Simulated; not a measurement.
# CH4GeOS: rigid scan of one bond length in Python

How does the energy of CH4GeOS change as one bond is stretched? Wanted for CH4GeOS: a rigid scan of one bond length.

Computed with an electronic-structure code through its Python package. Level of theory: Hartree-Fock/def2-SVP.

### Step 1. Starting point

Bond lengths: C1–S2 1.771 Å, S2–Ge3 2.211 Å, Ge3–O4 1.739 Å, C1–H5 1.108 Å, C1–H6 1.183 Å, C1–H7 1.110 Å, O4–H8 0.978 Å. Angles: C1–S2–Ge3 91.5°, S2–C1–H5 113.4°, S2–C1–H6 108.4°, S2–C1–H7 111.5°, H5–C1–H6 105.7°, H5–C1–H7 112.2°, H6–C1–H7 104.9°, S2–Ge3–O4 111.3°, Ge3–O4–H8 107.0°.

The script holds or builds the structure itself.

### Step 2. The script

The input, scan_ch4geos.py:

```python
# -*- coding: utf-8 -*-
"""Stretching a bond of CH4GeOS, the rest held rigid."""

import warnings

import dft as az
from ase import Atoms
import matplotlib.pyplot as plt
import numpy as np

BASIS = "def2-SVP"
XC = "HF"

warnings.simplefilter("ignore", az.DeckWarning)

atoms = Atoms(["C", "S", "Ge", "O", "H", "H", "H", "H"], positions=[
    (-0.7415, 0.9348, -0.0376),
    (1.0164, 1.1138, -0.1553),
    (1.3404, -0.7601, 0.9729),
    (0.7669, -2.139, 0.0825),
    (-1.1304, 0.0436, -0.5687),
    (-1.2488, 1.8673, -0.5608),
    (-1.0851, 0.9781, 1.0168),
    (1.1742, -2.0956, -0.8055),
])
mol = az.Crystal.molecule_from_ase(atoms)

symbols = [site.symbol for site in mol.cartesian_sites]
start = np.array([site.position_ang for site in mol.cartesian_sites])
axis = (start[6] - start[0]) / np.linalg.norm(start[6] - start[0])
moving = [6]
lengths, energies = [0.977, 1.021, 1.065, 1.11, 1.154, 1.199, 1.243, 1.31], []
for length in lengths:
    xyz = start.copy()
    xyz[moving] += (length - np.linalg.norm(start[6] - start[0])) * axis
    point = az.Crystal.molecule()
    for symbol, place in zip(symbols, xyz):
        point = point.atom(symbol, place.tolist())
    setup = (
        point.calculation()
        .basis(gaussian=BASIS)
        .functional(XC)
        .accuracy("medium")
    )
    rep = setup.run(threads=1, backend="cpu").report
    energies.append(rep["free_energy_ev"])
    print(f"r = {length:6.3f} A  E = {energies[-1]:.5f} eV  <S^2> = {abs(rep['mean_field']['state']['spin_squared']):.3f}")

# quartic fit about the minimum
fit = np.polynomial.Polynomial.fit(lengths, np.array(energies) - min(energies), 4).convert()
roots = [r.real for r in fit.deriv().roots() if abs(r.imag) < 1e-9 and fit.deriv(2)(r.real) > 0]
r_e = min(roots, key=lambda r: abs(r - lengths[int(np.argmin(energies))]))
print(f"minimum of the fit at {r_e:.4f} A, force constant {fit.deriv(2)(r_e):.2f} eV/A^2")
plt.figure(figsize=(4.5, 3))
plt.plot(lengths, np.array(energies) - min(energies), "o-")
plt.xlabel("bond length (A)")
plt.ylabel("E - E(min) (eV)")
plt.tight_layout()
plt.savefig("scan.png", dpi=100)
```

### Step 3. What the engine is handed

The engine receives this input (first run):

```yaml
crystal:
  periodic: [false, false, false]
  atoms:
    - { symbol: C, position_ang: [-0.7415, 0.9348, -0.0376] }
    - { symbol: S, position_ang: [1.0164, 1.1138, -0.1553] }
    - { symbol: Ge, position_ang: [1.3404, -0.7601, 0.9729] }
    - { symbol: O, position_ang: [0.7669, -2.139, 0.0825] }
    - { symbol: H, position_ang: [-1.1304, 0.0436, -0.5687] }
    - { symbol: H, position_ang: [-1.2488, 1.8673, -0.5608] }
    - { symbol: H, position_ang: [-1.0439796018083898, 0.972918063906587, 0.8906144707414614] }
    - { symbol: H, position_ang: [1.1742, -2.0956, -0.8055] }
accuracy: medium
basis:
  gaussian:
    orbitals: def2-SVP
hamiltonian:
  xc: hf
```

### Step 4. Running it

Started as:

```sh
$ python scan_ch4geos.py
```

The log of the run:

```text
r =  0.977 A  E = -70408.60768 eV  <S^2> = 0.000
r =  1.021 A  E = -70408.79784 eV  <S^2> = 0.000
r =  1.065 A  E = -70408.88429 eV  <S^2> = 0.000
r =  1.110 A  E = -70408.88905 eV  <S^2> = 0.000
r =  1.154 A  E = -70408.83033 eV  <S^2> = 0.000
r =  1.199 A  E = -70408.72056 eV  <S^2> = 0.000
r =  1.243 A  E = -70408.57628 eV  <S^2> = 0.000
r =  1.310 A  E = -70408.30647 eV  <S^2> = 0.000
minimum of the fit at 1.0899 A, force constant 36.41 eV/A^2
```

It took 12 s on 1 thread of Arm Neoverse V1, shared host; peak memory 0.29 GiB.

### Step 5. Inputs of later runs

The engine's inputs for some of the other runs:

Run 2, against run 1:

```diff
@@ -10 +10 @@
-    - { symbol: H, position_ang: [-1.0439796018083898, 0.972918063906587, 0.8906144707414614] }
+    - { symbol: H, position_ang: [-1.0576020199041616, 0.974634742322032, 0.9324173742344237] }
```

Run 6, against run 1:

```diff
@@ -10 +10 @@
-    - { symbol: H, position_ang: [-1.0439796018083898, 0.972918063906587, 0.8906144707414614] }
+    - { symbol: H, position_ang: [-1.1127108931097842, 0.9815794868208779, 1.1015291201832265] }
```

Run 7, against run 1:

```diff
@@ -10 +10 @@
-    - { symbol: H, position_ang: [-1.0439796018083898, 0.972918063906587, 0.8906144707414614] }
+    - { symbol: H, position_ang: [-1.1263333112055562, 0.983296165236323, 1.143332023676189] }
```

### Step 6. Run by run

The 8 runs, in the order started:

```
run  distance (Å)  energy from run 4 (eV)  SCF cycles  CPU time (s)
  1          0.98                  0.2814          12           1.4
  2          1.02                  0.0912          11           1.3
  3          1.06                  0.0048          11           1.3
  4          1.11                  0.0000          11           1.3
  5          1.15                  0.0587          11           1.3
  6          1.20                  0.1685          11           1.3
  7          1.24                  0.3128          11           1.4
  8          1.31                  0.5826          11           1.4
```

### Step 7. Results

| quantity | value |
| --- | --- |
| bond length at the fit's minimum | 1.0899 Å |
| runs compared | 8 |
| range of energy | 0.583 eV |
| lowest point, distance (Å) | 1.11 |

The curve has its lowest point inside the range, at 1.11. The ends stand 0.281 and 0.583 eV above it. The distance scanned is the script's pair 0, 6. The rest of the molecule is held rigid at a force-field or estimated start geometry, and the basis set is modest; single-reference methods fail as a bond breaks. The orbitals are restricted, so S² is zero by construction.
